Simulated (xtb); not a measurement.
# C3H4Zn (ZnMe(CCH)) at GFN2-xTB

Aim: the electronic atomisation energy of C3H4Zn (ZnMe(CCH)) at GFN2-xTB, from 4 runs. 

The calculation is run with xtb 6.7.1.

### Step 1. The system as given

The species is C3H4Zn (8 atoms), meant as a singlet with charge 0. SMILES: `C#[C][Zn][CH3]`. The shape comes from GFN2-xTB, which is rough for such elements, and wasn't checked as a minimum.

Bond lengths: Zn1–C2 2.006 Å, Zn1–C6 1.953 Å, C6–C7 1.204 Å, C2–H3 1.086 Å, C2–H4 1.086 Å, C2–H5 1.086 Å, C7–H8 1.055 Å. Angles: C2–Zn1–C6 179.7°, Zn1–C6–C7 179.5°, Zn1–C2–H3 112.0°, Zn1–C2–H4 112.1°, Zn1–C2–H5 111.8°, C6–C7–H8 179.4°, H3–C2–H4 106.9°, H3–C2–H5 106.9°, H4–C2–H5 106.9°.

### Step 2. Energy and forces at GFN2-xTB

input.inp

```
$chrg 0
$spin 0
$end
```

coord

```
$coord angs
     0.0007800     0.0050400     0.0097600  Zn
    -0.0041200    -0.0176400     2.0156700  C
    -0.8325500     0.5526000     2.4261800  H
     0.9059700     0.4043500     2.4315200  H
    -0.0914400    -1.0268500     2.4078600  H
     0.0024100     0.0161000    -1.9429600  C
     0.0084300     0.0314900    -3.1464300  C
     0.0105300     0.0349100    -4.2016100  H
$end
```

On the command line:

```console
$ xtb coord --grad -I input.inp -P 1 > coord.out 2> xtb.err
```

Output:

```text
* xtb version 6.7.1
[...]
          :  # basis functions                  20          :
[...]
          :  # electrons                        18          :
[...]
          :  Hamiltonian                  GFN2-xTB          :
[...]
          :  net charge                          0          :
          :  unpaired electrons                  0          :
[...]
   *** convergence criteria satisfied after 12 iterations ***
[...]
         ::                     SUMMARY                     ::
         :::::::::::::::::::::::::::::::::::::::::::::::::::::
         :: total energy              -8.884085886774 Eh    ::
         :: gradient norm              0.000603534100 Eh/a0 ::
         :: HOMO-LUMO gap              5.368161335958 eV    ::
         ::.................................................::
         :: SCC energy                -9.075615924640 Eh    ::
         :: -> isotropic ES            0.036594621078 Eh    ::
         :: -> anisotropic ES          0.003189692550 Eh    ::
         :: -> anisotropic XC          0.011498243820 Eh    ::
         :: -> dispersion             -0.003135181464 Eh    ::
         :: repulsion energy           0.191530037865 Eh    ::
         :: add. restraining           0.000000000000 Eh    ::
         :: total charge               0.000000000000 e     ::
         :::::::::::::::::::::::::::::::::::::::::::::::::::::
[...]
         9        2.0000           -0.3785052             -10.2997 (HOMO)
        10                         -0.1812289              -4.9315 (LUMO)
[...]
     #   Z          covCN         q      C6AA      α(0)
     1  30 Zn       1.674     0.242   122.332    21.606
     2   6 C        3.607    -0.202    25.134     7.244
     3   1 H        0.925     0.038     2.482     2.464
     4   1 H        0.925     0.038     2.480     2.463
     5   1 H        0.925     0.037     2.483     2.464
     6   6 C        1.822    -0.135    34.993     9.558
     7   6 C        1.909    -0.080    33.301     9.320
     8   1 H        0.928     0.063     2.162     2.299
[...]
molecular dipole:
                 x           y           z       tot (Debye)
 q only:        0.000      -0.000       0.222
   full:        0.000      -0.000       0.352       0.894
molecular quadrupole (traceless):
[...]
          | TOTAL ENERGY               -8.884085886774 Eh   |
          | GRADIENT NORM               0.000603534100 Eh/α |
          | HOMO-LUMO GAP               5.368161335958 eV   |
           -------------------------------------------------
[...]
```

Standard error:

```text
normal termination of xtb
```

It took 0.03 s on 1 thread of Intel Xeon 6975P-C (Granite Rapids), shared host.

### Step 3. The C atom: the energy at GFN2-xTB

input.xyz

```xyz
1
ZnMe(CCH)
C      0.00000     0.00000     0.00000
```

Run the same way, it converges to -1.79330 Eh (log not shown).

### Step 4. The H atom: a single-point energy at GFN2-xTB

xtb.inp

```
$chrg 0
$spin 1
$end
```

struc.tmol

```
$coord
      0.000000000000      0.000000000000      0.000000000000  h
$end
```

Run the same way, it converges to -0.39348 Eh (log not shown).

### Step 5. The Zn atom: the energy at GFN2-xTB

.CHRG

```
0
```

.UHF

```
0
```

struc.xyz

```xyz
1
ZnMe(CCH)
Zn     0.000000     0.000000     0.000000
```

Run the same way, it converges to -0.52752 Eh (log not shown).

### Step 6. Outcome

At GFN2-xTB:

```
                                quantity         value
                  molecule: total energy   -8.88409 Eh
                 molecule: dipole moment        0.89 D
                   molecule: HOMO energy     -10.30 eV
                   molecule: LUMO energy      -4.93 eV
                 molecule: HOMO–LUMO gap       5.37 eV
             molecule: dispersion energy  -8.23 kJ/mol
      molecule: largest force on an atom    0.020 eV/Å
molecule: mean polarisability (D4 model)    57.4 bohr³
                    C atom: total energy   -1.79330 Eh
                   C atom: dipole moment        0.00 D
     C atom: HOMO energy (partly filled)     -12.88 eV
                     C atom: LUMO energy     -12.88 eV
  C atom: mean polarisability (D4 model)    12.3 bohr³
                    H atom: total energy   -0.39348 Eh
                   H atom: dipole moment        0.00 D
     H atom: HOMO energy (partly filled)     -10.71 eV
  H atom: mean polarisability (D4 model)     5.0 bohr³
                   Zn atom: total energy   -0.52752 Eh
                  Zn atom: dipole moment        0.00 D
                    Zn atom: HOMO energy      -7.18 eV
                    Zn atom: LUMO energy      -0.99 eV
                  Zn atom: HOMO–LUMO gap       6.19 eV
 Zn atom: mean polarisability (D4 model)    44.9 bohr³
           electronic atomisation energy     38.171 eV
```

The method runs without spin polarisation, so open shells lack the exchange term that lowers high spin: such energies come out too high. Taking the molecule apart into free atoms costs 38.17 eV (3683 kJ/mol), before zero-point energy and without spin-orbit coupling. Tight-binding and semi-empirical models aren't fitted to free atoms, so this value can be far from the true one.
